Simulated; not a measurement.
# C: a slab and its surfaces, (110), 3 layers

What do the surfaces of C (110), 3 layers cost, and how tightly do they hold an electron? The runs shown use PAW. Its runs: bulk cell relaxed (PAW); bulk in the slab's orientation (PAW); the reference run (PAW); atoms relaxed (PAW); no images along the normal (PAW); core holes in 1s of C (PAW).

Program: an electronic-structure code. Level of theory: DFT, r2SCAN, PAW with the program's default frozen-core files, scalar-relativistic. These are calculated values, not measurements.

### 1 The starting structure

The structure is cubic, space group Fd-3m (No. 227). Conventional cell: a = 3.573 Å, b = 3.573 Å, c = 3.573 Å, α = 90.00°, β = 90.00°, γ = 90.00°. C (site symmetry -43m) has 4 C at 1.55 Å as nearest neighbours.

Structure file:

```
CELL_PARAMETERS angstrom
0.00000 1.78632 1.78632
1.78632 0.00000 1.78632
1.78632 1.78632 0.00000
ATOMIC_POSITIONS crystal
C 0.87500 0.87500 0.87500
C 0.12500 0.12500 0.12500
```

Atoms are numbered in the order of the input: C1, C2.

### 2 Bulk cell relaxed, PAW

The input, input.yaml:

```yaml
crystal:
  lattice:
    - [0.0, 1.7863159877, 1.7863159877]
    - [1.7863159877, 0.0, 1.7863159877]
    - [1.7863159877, 1.7863159877, 0.0]
  atoms:
    - { symbol: C, position: [-0.125, -0.125, -0.125] }
    - { symbol: C, position: [0.125, 0.125, 0.125] }
kpoints:
  mp_grid: { grid: [16, 16, 16] }
scf:
  occupations: { method: fermi_dirac, width: 0.02 }
hamiltonian:
  xc: r2scan
  pseudopotentials: { kind: paw }
output:
  forces: true
  stress: true
  write_density: true
  write_potential: true
  elf: true
  volumetric_format: npy
relax:
  f_tol: 0.005
  max_steps: 40
  cell: {}
```

Command:

```console
$ dft run input.yaml --threads 2 --pin off --max-ram 4096MiB --backend cpu --events-out ev --progress --plain --runs-dir out
```

Output:

```text
Engine: dft
Pseudopotentials: kind: paw
Pseudopotential: C, paw, valence charge 4, recommended cutoff 500 eV (meta_gga)
Functional definition: r2SCAN
  parameter k0 = 0.174
  parameter k1 = 0.065
  parameter a1 = 4.9479
  exchange = r2scan_x(k0 = k0, k1 = k1, a1 = a1)
  correlation = r2scan_c
Crystal: 2 atoms, lattice volume = 11.400 Å³
Basis set: ecut = 500 eV, 283 PW (Γ), exchange–correlation on 80×80×80 points (64 copies of the dense FFT grid, shifted against one another)
Bands: 8, of which v1, the nominal top of the filled ones, is band 4 counted from 1 (3 counted from 0)
Symmetry: 48 space group operations
Space group: Fd-3m (ITA 227), of the structure as read, at distance tolerance 2.3e-5 Å
k-points: 145 of 4096
Non-local potential: C, projectors of the file, l = 0: 2, l = 1: 2, l = 2: 1
PAW form: soft (Blöchl's): semilocal exchange-correlation on the pseudo side does not see the compensation charge
PAW frozen core: C, regenerated for the run's functional (the file was generated under x = pbe(κ = 0.804, μ = 0.2195149727645171), c = pbe(β = 0.06672455060314922))
PAW one-centre angular grid: C, 302 points (default); XC on 239 of its mesh's 2573 points in the sphere
Initial density: superposition of atomic densities (neutral atoms: chi_scale 0, normalization atom), corrected by the library's trained network
Initial wavefunctions: pseudopotential atomic-orbital guess
Functional: x = r2scan, c = r2scan; τ floored in thin density (d = 2e-4 eV/Å³)
SCF iter   1: F=—  HF=-503.054548 eV  |F-HF|=—  |Δ(HF+E_count)|=         —  Δρ=8.85e-3  dr2=2.40e-3  dr2_τ=3.76e-1  ethr=1.77e-3  ⟨swp⟩=5.5  Hψ=8139  notcnv=0
preconditioner: auto → none  [insulator: Δε(μ)=4.284 eV  Ē_g=20.709 eV  σ=0.020 eV  W_gap=1.00  n_scr=0 (ndim 8)  ℏωp=31.1 eV  f_vac=0.000  D(μ)=0.00/eV (n_scr^D=0)  ε∞_Penn≈3.3]
SCF iter   2: F=—  HF=-503.109779 eV  |F-HF|=—  |Δ(HF+E_count)|=   5.52e-2  Δρ=5.57e-3  dr2=9.76e-4  dr2_τ=5.71e-5  ethr=2.99e-5  ⟨swp⟩=2.7  Hψ=3647  notcnv=0
SCF iter   3: F=—  HF=-503.109804 eV  |F-HF|=—  |Δ(HF+E_count)|=   2.46e-5  Δρ=1.87e-3  dr2=1.19e-4  dr2_τ=1.61e-5  ethr=1.22e-5  ⟨swp⟩=3.0  Hψ=2184  notcnv=0
SCF iter   4: F=—  HF=-503.109837 eV  |F-HF|=—  |Δ(HF+E_count)|=   3.35e-5  Δρ=3.93e-4  dr2=5.24e-6  dr2_τ=3.33e-7  ethr=1.49e-6  ⟨swp⟩=1.4  Hψ=1284  notcnv=0
SCF iter   5: F=—  HF=-503.109840 eV  |F-HF|=—  |Δ(HF+E_count)|=   2.46e-6  Δρ=9.54e-5  dr2=3.12e-7  dr2_τ=3.41e-8  ethr=6.56e-8  ⟨swp⟩=1.5  Hψ=1352  notcnv=0
SCF iter   6: F=-503.109840 eV  HF=-503.109840 eV  |F-HF|=9.47e-10  |Δ(HF+E_count)|=   1.86e-7  Δρ=5.79e-6  dr2=1.09e-9  dr2_τ=1.60e-10  ethr=1.25e-9  ⟨swp⟩=7.6  Hψ=5354  notcnv=0
SCF 1 converged in 6 iterations: F = -503.109840 eV  dr2 = 1.09e-9
relax step   1: F+E_penalty+E_count = -503.10983993 eV  Δ(F+E_penalty+E_count) = +0.000e0 eV  max|allowed force component| = 2.776e-17 eV/Å  Δτ_max = 0.0000 Å  P = -4.590 GPa  Ω = 11.400 Å³  (6 SCF iters, dr2 threshold 1.00e-7 eV, accepted)
Crystal: 2 atoms, lattice volume = 11.328 Å³
Initial density: handed on by an earlier stage of this run
Initial wavefunctions: those handed on with the density
iter 1 solved again at ethr=3.00e-6 eV; its pass at ethr=3.10e-3 eV (dr2=2.40e-4 eV) is discarded
SCF iter   1: F=—  HF=-503.111160 eV  |F-HF|=—  |Δ(HF+E_count)|=         —  Δρ=1.53e-3  dr2=2.31e-4  dr2_τ=2.54e-4  ethr=3.00e-6  ⟨swp⟩=1.0  Hψ=8598  notcnv=0
preconditioner: auto → none  [insulator: Δε(μ)=4.361 eV  Ē_g=20.771 eV  σ=0.020 eV  W_gap=1.00  n_scr=0 (ndim 8)  ℏωp=31.2 eV  f_vac=0.000  D(μ)=0.00/eV (n_scr^D=0)  ε∞_Penn≈3.3]
SCF iter   2: F=—  HF=-503.111327 eV  |F-HF|=—  |Δ(HF+E_count)|=   1.66e-4  Δρ=6.49e-4  dr2=4.23e-5  dr2_τ=1.44e-6  ethr=2.88e-6  ⟨swp⟩=2.2  Hψ=1681  notcnv=0
SCF iter   3: F=—  HF=-503.111320 eV  |F-HF|=—  |Δ(HF+E_count)|=   6.28e-6  Δρ=4.76e-5  dr2=1.28e-7  dr2_τ=1.62e-8  ethr=2.50e-9  ⟨swp⟩=6.4  Hψ=6357  notcnv=0
SCF iter   4: F=-503.111320 eV  HF=-503.111320 eV  |F-HF|=2.93e-9  |Δ(HF+E_count)|=   9.10e-9  Δρ=9.07e-6  dr2=5.83e-9  dr2_τ=6.98e-10  ethr=1.60e-9  ⟨swp⟩=5.1  Hψ=5679  notcnv=0
SCF 2 converged in 4 iterations: F = -503.111320 eV  dr2 = 5.83e-9
relax step   2: F+E_penalty+E_count = -503.11132029 eV  Δ(F+E_penalty+E_count) = -1.480e-3 eV  max|allowed force component| = 2.498e-16 eV/Å  Δτ_max = 0.0000 Å  P = -1.795 GPa  Ω = 11.328 Å³  energy of the carried Pulay correction = +3.341e-5 eV  (4 SCF iters, dr2 threshold 2.00e-7 eV, accepted)
Crystal: 2 atoms, lattice volume = 11.282 Å³
iter 1 solved again at ethr=1.25e-6 eV; its pass at ethr=3.10e-3 eV (dr2=1.00e-4 eV) is discarded
SCF iter   1: F=—  HF=-503.111530 eV  |F-HF|=—  |Δ(HF+E_count)|=         —  Δρ=9.88e-4  dr2=9.59e-5  dr2_τ=1.05e-4  ethr=1.25e-6  ⟨swp⟩=1.0  Hψ=8591  notcnv=0
preconditioner: auto → none  [insulator: Δε(μ)=4.369 eV  Ē_g=20.832 eV  σ=0.020 eV  W_gap=1.00  n_scr=0 (ndim 8)  ℏωp=31.3 eV  f_vac=0.000  D(μ)=0.00/eV (n_scr^D=0)  ε∞_Penn≈3.3]
SCF iter   2: F=—  HF=-503.111599 eV  |F-HF|=—  |Δ(HF+E_count)|=   6.87e-5  Δρ=4.20e-4  dr2=1.76e-5  dr2_τ=6.06e-7  ethr=1.20e-6  ⟨swp⟩=2.0  Hψ=1651  notcnv=0
SCF iter   3: F=-503.111597 eV  HF=-503.111597 eV  |F-HF|=6.76e-9  |Δ(HF+E_count)|=   2.23e-6  Δρ=3.12e-5  dr2=5.37e-8  dr2_τ=6.80e-9  ethr=2.50e-9  ⟨swp⟩=6.2  Hψ=6227  notcnv=0
SCF 3 converged in 3 iterations: F = -503.111597 eV  dr2 = 5.37e-8
relax step   3: F+E_penalty+E_count = -503.11159694 eV  Δ(F+E_penalty+E_count) = -2.767e-4 eV  max|allowed force component| = 2.313e-16 eV/Å  Δτ_max = 0.0000 Å  P = +0.028 GPa  Ω = 11.282 Å³  energy of the carried Pulay correction = +5.475e-5 eV  (3 SCF iters, dr2 threshold 2.00e-7 eV, accepted)
Initial wavefunctions: pseudopotential atomic-orbital guess (no wavefunctions were taken with the density)
iter 1 solved again at ethr=2.51e-8 eV; its pass at ethr=3.10e-3 eV (dr2=2.01e-6 eV) is discarded
SCF iter   1: F=—  HF=-503.111537 eV  |F-HF|=—  |Δ(HF+E_count)|=         —  Δρ=3.87e-5  dr2=5.37e-8  dr2_τ=2.52e-8  ethr=2.51e-8  ⟨swp⟩=3.1  Hψ=11481  notcnv=0
preconditioner: auto → none  [insulator: Δε(μ)=4.367 eV  Ē_g=20.831 eV  σ=0.020 eV  W_gap=1.00  n_scr=0 (ndim 8)  ℏωp=31.3 eV  f_vac=0.000  D(μ)=0.00/eV (n_scr^D=0)  ε∞_Penn≈3.3]
SCF iter   2: F=—  HF=-503.111537 eV  |F-HF|=—  |Δ(HF+E_count)|=   6.99e-8  Δρ=1.82e-5  dr2=9.62e-9  dr2_τ=1.46e-9  ethr=6.71e-10  ⟨swp⟩=1.5  Hψ=1323  notcnv=0
SCF iter   3: F=—  HF=-503.111537 eV  |F-HF|=—  |Δ(HF+E_count)|=   1.09e-8  Δρ=1.74e-6  dr2=5.07e-11  dr2_τ=2.85e-11  ethr=1.20e-10  ⟨swp⟩=2.2  Hψ=1755  notcnv=0
SCF iter   4: F=-503.111537 eV  HF=-503.111537 eV  |F-HF|=5.68e-14  |Δ(HF+E_count)|=  1.79e-10  Δρ=1.05e-7  dr2=1.07e-12  dr2_τ=5.09e-14  ethr=1.00e-12  ⟨swp⟩=5.5  Hψ=4370  notcnv=0
SCF 4 converged in 4 iterations: F = -503.111537 eV  dr2 = 1.07e-12
relax step   4: F+E_penalty+E_count = -503.11153675 eV  Δ(F+E_penalty+E_count) = +6.019e-5 eV  max|allowed force component| = 1.527e-16 eV/Å  Δτ_max = 0.0000 Å  P = +0.033 GPa  Ω = 11.282 Å³  stress off target by 3.26e-2 GPa  SCF on the basis re-selected at this cell (its energy is not comparable with the rows above)  (4 SCF iters)
basis re-selected at this cell: Δ(F+E_penalty+E_count) = +6.019e-5 eV, ΔP = +0.005 GPa vs the last step (what re-selecting the basis moved, of the pressure what is left beyond the Pulay correction that the steps carried, after the strain that the cell walked since its last selection, with what the two solves' SCF thresholds leave and, on support functions, any second-order correction that the steps lacked; it is no measure of the basis error at this ecutwfc). This SCF's stress stands 3.26e-2 GPa from its target on what of the cell is left free (relax.cell.stress_tol is 5.00e-2 GPa) and its largest allowed force component is 1.53e-16 eV/Å (relax.f_tol is 5.00e-3 eV/Å): within both
SCF converged after 4 iterations
Free energy (F): -503.111537 eV
Harris-Foulkes:  -503.111537 eV  (|F-HF|=5.68e-14)
Internal energy: -503.111537 eV  (E = F + TS)
E sigma→0 (E₀):  -503.111537 eV
Fermi energy:    15.564044 eV
--- Per-component energies (eV) ---
  E_band       = 30.784302
  E_kinetic    = 184.523482
  E_local      = -120.747504  (includes V_loc(G=0)·N_el)
  E_nonlocal   = 52.587797
  E_hartree    = 26.604763
  E_xc         = -95.962665
  E_vxc        = -132.610340  (∫ρ·V_xc dr)
  E_paw        = -201.468290  (= ΣΔE_a)
  E_vpaw       = -13.175858  (= ΣTr[D̂ρ^β])
  E_aug_tail   = 0.000008  (compensation charges beyond the density's cutoff)
  E_vtau       = 6.997200  (kinetic-family band-sum trace: ∫τ·v_τ [+ j·A + Jᵃ·Aᵃ] dr)
  E_ewald      = -348.599580
  E_core_change = -0.049547  (= ΣΔE_core)
  E_smearing   = -0.000000  (= −TS)
  E_closure    = 0.000000  (closes the sum)
  Σ components = -503.111537   (vs F -503.111537, Δ=0.00e0)
--- Forces (eV/Å), atoms counted from 1 ---
  atom   1  C      0.00000000     0.00000000    -0.00000000
  atom   2  C     -0.00000000     0.00000000     0.00000000
  max |Σ_I F_I| component: 1.43e-16 eV/Å
--- Stress (GPa, compression-positive) ---
        0.032620      -0.000000       0.000000
        0.000000       0.032620      -0.000000
       -0.000000      -0.000000       0.032620
  P = ⅓ Tr σ = 0.0326 GPa (0.326 kbar)
--- Band table (eV; the first three rows and the last of 145) ---
  k-point 0: bands = ["-9.3608", "13.3880", "13.3880", "13.3880", "19.2837", "19.2837", "19.2837", "27.2927"]
  k-point 1: bands = ["-9.2474", "12.6003", "13.1857", "13.1857", "19.5486", "19.5486", "19.7601", "27.4070"]
  k-point 2: bands = ["-8.9081", "10.8027", "12.6912", "12.6912", "20.2020", "20.2020", "20.6505", "27.7457"]
  k-point 144: bands = ["0.5608", "0.5608", "4.6420", "4.6420", "24.6845", "24.6845", "26.3799", "26.3799"]
--- Relaxed structure (3 steps of the walk, 3 accepted, 1 SCFs on fresh bases) ---
  F+E_penalty+E_count = -503.11153675 eV   max|allowed force component| = 1.527e-16 eV/Å   (the final SCF, on the basis selected at the relaxed cell)
  cell:  # Å, volume = 11.2815 Å³
    - [7.483827673315399e-35, 1.780105004895536, 1.780105004895536]
    - [1.780105004895536, -1.2419969330183003e-34, 1.780105004895536]
    - [1.780105004895536, 1.780105004895536, -2.627301204461789e-35]
  atoms:
    - { symbol: C, position: [-0.125, -0.125, -0.125] }
    - { symbol: C, position: [0.125, 0.125, 0.125] }
```

Wall time 2.8 s (2 threads of Intel Xeon Platinum 8488C (Sapphire Rapids), shared host); peak memory 0.37 GiB.

The steps of the relaxation:

```
step  energy from step 1 (eV/cell)  largest force component (eV/Å)  pressure (GPa)  volume (Å³)
   1                        0.0000                          0.0000           -4.59        11.40
   2                       -0.0015                          0.0000           -1.79        11.33
   3                       -0.0018                          0.0000            0.03        11.28
   4                       -0.0017                          0.0000            0.03        11.28
```

Step 1 is the start. Step 4 repeats the geometry before on a plane-wave basis chosen anew for that cell, so the energy can jump there without any move; the table keeps such jumps.

| input's cell | before | after | change |
| --- | --- | --- | --- |
| a (Å) | 2.526 | 2.517 | -0.3 % |
| b (Å) | 2.526 | 2.517 | -0.3 % |
| c (Å) | 2.526 | 2.517 | -0.3 % |
| volume (Å³/atom) | 5.70 | 5.64 | -1.0 % |

This run gives: pressure 0.03 GPa; gap on the k mesh 4.37 eV.

### 3 Bulk in the slab's orientation, PAW

The input, input.yaml:

```yaml
crystal:
  lattice:
    - [-1.7801050049, 1.7801050049, 0.0]
    - [0.0, 0.0, 3.5602100098]
    - [1.7801050049, 1.7801050049, 0.0]
  atoms:
    - { symbol: C, position: [0.5, 0.375, 0.25] }
    - { symbol: C, position: [0.0, 0.875, 0.75] }
    - { symbol: C, position: [0.0, 0.125, 0.25] }
    - { symbol: C, position: [0.5, 0.625, 0.75] }
kpoints:
  mp_grid: { grid: [10, 7, 10] }
scf:
  occupations: { method: fermi_dirac, width: 0.02 }
hamiltonian:
  xc: r2scan
  pseudopotentials: { kind: paw }
output:
  forces: true
  stress: true
  eigenvalues: true
  write_density: true
  write_potential: true
  elf: true
  volumetric_format: npy
```

Command:

```console
$ dft run input.yaml --threads 2 --pin off --max-ram 4096MiB --backend cpu --events-out ev --progress --plain --runs-dir out
```

Output:

```text
[... 9 set-up lines as earlier in the session ...]
Crystal: 4 atoms, lattice volume = 22.563 Å³
Basis set: ecut = 500 eV, 585 PW (Γ), exchange–correlation on 80×108×80 points (64 copies of the dense FFT grid, shifted against one another)
Bands: 12, of which v1, the nominal top of the filled ones, is band 8 counted from 1 (7 counted from 0)
Symmetry: 32 space group operations
Space group: Fd-3m (ITA 227), of the structure as read, at distance tolerance 2.8e-5 Å
k-points: 84 of 700
[... 7 set-up lines as earlier in the session ...]
SCF iter   1: F=—  HF=-1006.110454 eV  |F-HF|=—  |Δ(HF+E_count)|=         —  Δρ=8.86e-3  dr2=4.76e-3  dr2_τ=7.74e-1  ethr=1.77e-3  ⟨swp⟩=5.6  Hψ=6008  notcnv=0
preconditioner: auto → none  [insulator: Δε(μ)=4.303 eV  Ē_g=18.206 eV  σ=0.020 eV  W_gap=1.00  n_scr=6 (ndim 8)  ℏωp=31.3 eV  f_vac=0.000  D(μ)=0.00/eV (n_scr^D=0)  ε∞_Penn≈4.0]
SCF iter   2: F=—  HF=-1006.222890 eV  |F-HF|=—  |Δ(HF+E_count)|=   1.12e-1  Δρ=5.58e-3  dr2=1.94e-3  dr2_τ=1.19e-4  ethr=2.97e-5  ⟨swp⟩=3.0  Hψ=2888  notcnv=0
SCF iter   3: F=—  HF=-1006.222939 eV  |F-HF|=—  |Δ(HF+E_count)|=   4.93e-5  Δρ=1.91e-3  dr2=2.48e-4  dr2_τ=3.38e-5  ethr=1.21e-5  ⟨swp⟩=3.0  Hψ=1969  notcnv=0
SCF iter   4: F=—  HF=-1006.223001 eV  |F-HF|=—  |Δ(HF+E_count)|=   6.24e-5  Δρ=4.02e-4  dr2=1.10e-5  dr2_τ=7.08e-7  ethr=1.55e-6  ⟨swp⟩=2.0  Hψ=1534  notcnv=0
SCF iter   5: F=—  HF=-1006.223007 eV  |F-HF|=—  |Δ(HF+E_count)|=   5.02e-6  Δρ=9.81e-5  dr2=6.61e-7  dr2_τ=6.59e-8  ethr=6.85e-8  ⟨swp⟩=1.4  Hψ=1221  notcnv=0
SCF iter   6: F=-1006.223007 eV  HF=-1006.223007 eV  |F-HF|=2.50e-9  |Δ(HF+E_count)|=   3.37e-7  Δρ=7.77e-6  dr2=4.14e-9  dr2_τ=5.66e-10  ethr=6.25e-10  ⟨swp⟩=9.7  Hψ=7279  notcnv=0
SCF 1 converged in 6 iterations: F = -1006.223007 eV  dr2 = 4.14e-9
SCF converged after 6 iterations
Free energy (F): -1006.223007 eV
Harris-Foulkes:  -1006.223007 eV  (|F-HF|=2.50e-9)
Internal energy: -1006.223007 eV  (E = F + TS)
E sigma→0 (E₀):  -1006.223007 eV
Fermi energy:    15.571214 eV
--- Per-component energies (eV) ---
  E_band       = 61.568783
  E_kinetic    = 369.047772
  E_local      = -241.496039  (includes V_loc(G=0)·N_el)
  E_nonlocal   = 105.175626
  E_hartree    = 53.209928
  E_xc         = -191.925342
  E_vxc        = -265.220710  (∫ρ·V_xc dr)
  E_paw        = -402.936713  (= ΣΔE_a)
  E_vpaw       = -26.351917  (= ΣTr[D̂ρ^β])
  E_aug_tail   = 0.000017  (compensation charges beyond the density's cutoff)
  E_vtau       = 13.994403  (kinetic-family band-sum trace: ∫τ·v_τ [+ j·A + Jᵃ·Aᵃ] dr)
  E_ewald      = -697.199160
  E_core_change = -0.099095  (= ΣΔE_core)
  E_smearing   = -0.000000  (= −TS)
  E_closure    = 0.000000  (closes the sum)
  Σ components = -1006.223007   (vs F -1006.223007, Δ=0.00e0)
--- Forces (eV/Å), atoms counted from 1 ---
  atom   1  C     -0.00000000    -0.00000000     0.00000000
  atom   2  C     -0.00000000    -0.00000000     0.00000000
  atom   3  C      0.00000000     0.00000000    -0.00000000
  atom   4  C      0.00000000     0.00000000    -0.00000000
  max |Σ_I F_I| component: 5.55e-17 eV/Å
--- Stress (GPa, compression-positive) ---
        0.033854       0.000000       0.000000
       -0.000000       0.033854      -0.000000
        0.000000      -0.000000       0.028790
  P = ⅓ Tr σ = 0.0322 GPa (0.322 kbar)
--- Band table (eV; the first three rows and the last of 84) ---
  k-point 0: bands = ["-9.3608", "-0.2223", "-0.2223", "6.7071", "6.7071", "13.3880", "13.3880", "13.3880", "18.4221", "18.4221", "19.2837", "19.2837"]
  k-point 1: bands = ["-9.1674", "-0.1706", "-0.0466", "5.8115", "6.8697", "12.3375", "12.6190", "13.2654", "18.5803", "19.4830", "19.7628", "19.8795"]
  k-point 2: bands = ["-8.5893", "-0.2205", "0.4789", "4.1656", "7.3469", "10.2416", "10.9113", "12.8796", "19.0477", "20.0762", "21.1767", "21.4841"]
  k-point 83: bands = ["0.5094", "0.5094", "0.5094", "0.5094", "4.7465", "4.7465", "4.7465", "4.7465", "23.8385", "23.8385", "23.8385", "23.8385"]
```

Run time: 1.6 s. Hardware: 2 threads of Intel Xeon Platinum 8488C (Sapphire Rapids), shared host; peak memory 0.4 GiB.

This run gives: pressure 0.03 GPa; gap on the k mesh 4.36 eV.

The fields are shown in the conventional cell of this run's space group, carried over from its grid by interpolation.

Density in a lattice plane of the grid's cell (edges 3.56 and 3.56 Å, at 0.125 of the third edge), which holds C.

Ten even steps from '0' (0.10 e/Å³) to '9' (1.77 e/Å³):
```
455655443221111111112234
333333333222222222222233
222222222233333333333222
111111112234555655443221
000000011235678887653211
000000011245799999764211
000000001246899999864210
000000001246899999864210
000000011246799999764211
000000011235678887653211
111111112234455555443221
222222222233333333333222
333333333222222222222233
555655443221111111112234
678887653211000000011235
799999764211000000011245
899999864210000000001246
899999864210000000001246
799999764211000000011246
678887653211000000011235
```
Columns run along the first of these edges and rows up along the second, over one cell in 24 and 20 even steps from the bottom left corner. Atoms in the plane (fractional): C at (0.12, 0.12), C at (0.62, 0.62).

ELF in the same plane.

Values, 12 rows by 12 columns:
```
0.67 0.63 0.62 0.66 0.58 0.45 0.39 0.33 0.33 0.39 0.45 0.58
0.39 0.33 0.32 0.38 0.43 0.58 0.69 0.65 0.64 0.68 0.59 0.45
0.17 0.09 0.09 0.17 0.38 0.66 0.74 0.57 0.56 0.73 0.68 0.39
0.08 0.03 0.02 0.09 0.32 0.62 0.59 0.16 0.13 0.56 0.65 0.33
0.08 0.03 0.03 0.09 0.33 0.63 0.60 0.20 0.17 0.57 0.65 0.33
0.16 0.08 0.08 0.17 0.39 0.67 0.76 0.61 0.59 0.74 0.69 0.39
0.39 0.34 0.33 0.39 0.45 0.58 0.67 0.63 0.62 0.66 0.58 0.45
0.69 0.65 0.64 0.68 0.59 0.44 0.39 0.33 0.32 0.38 0.43 0.58
0.74 0.57 0.56 0.73 0.68 0.39 0.17 0.09 0.09 0.17 0.38 0.66
0.59 0.17 0.13 0.56 0.65 0.33 0.08 0.03 0.02 0.09 0.32 0.62
0.60 0.20 0.16 0.57 0.65 0.33 0.08 0.03 0.03 0.09 0.33 0.63
0.76 0.61 0.59 0.74 0.69 0.39 0.16 0.08 0.08 0.17 0.39 0.67
```
Columns run along the first of these edges and rows up along the second, over one cell in 12 and 12 even steps from the bottom left corner. Atoms in the plane (fractional): C at (0.12, 0.12), C at (0.62, 0.62).

Both are smooth fields of the valence electrons: close to the nuclei they are not physical.

The highest ELF values outside the cores: 0.95 on the C–C line, 0.8 Å from C.

### 4 The slab as cut

The slab cell holds 6 atoms: a = 2.517 Å, b = 3.560 Å, c = 18.517 Å, α = 90.00°, β = 90.00°, γ = 90.00°.

[end of part 1 of 3]
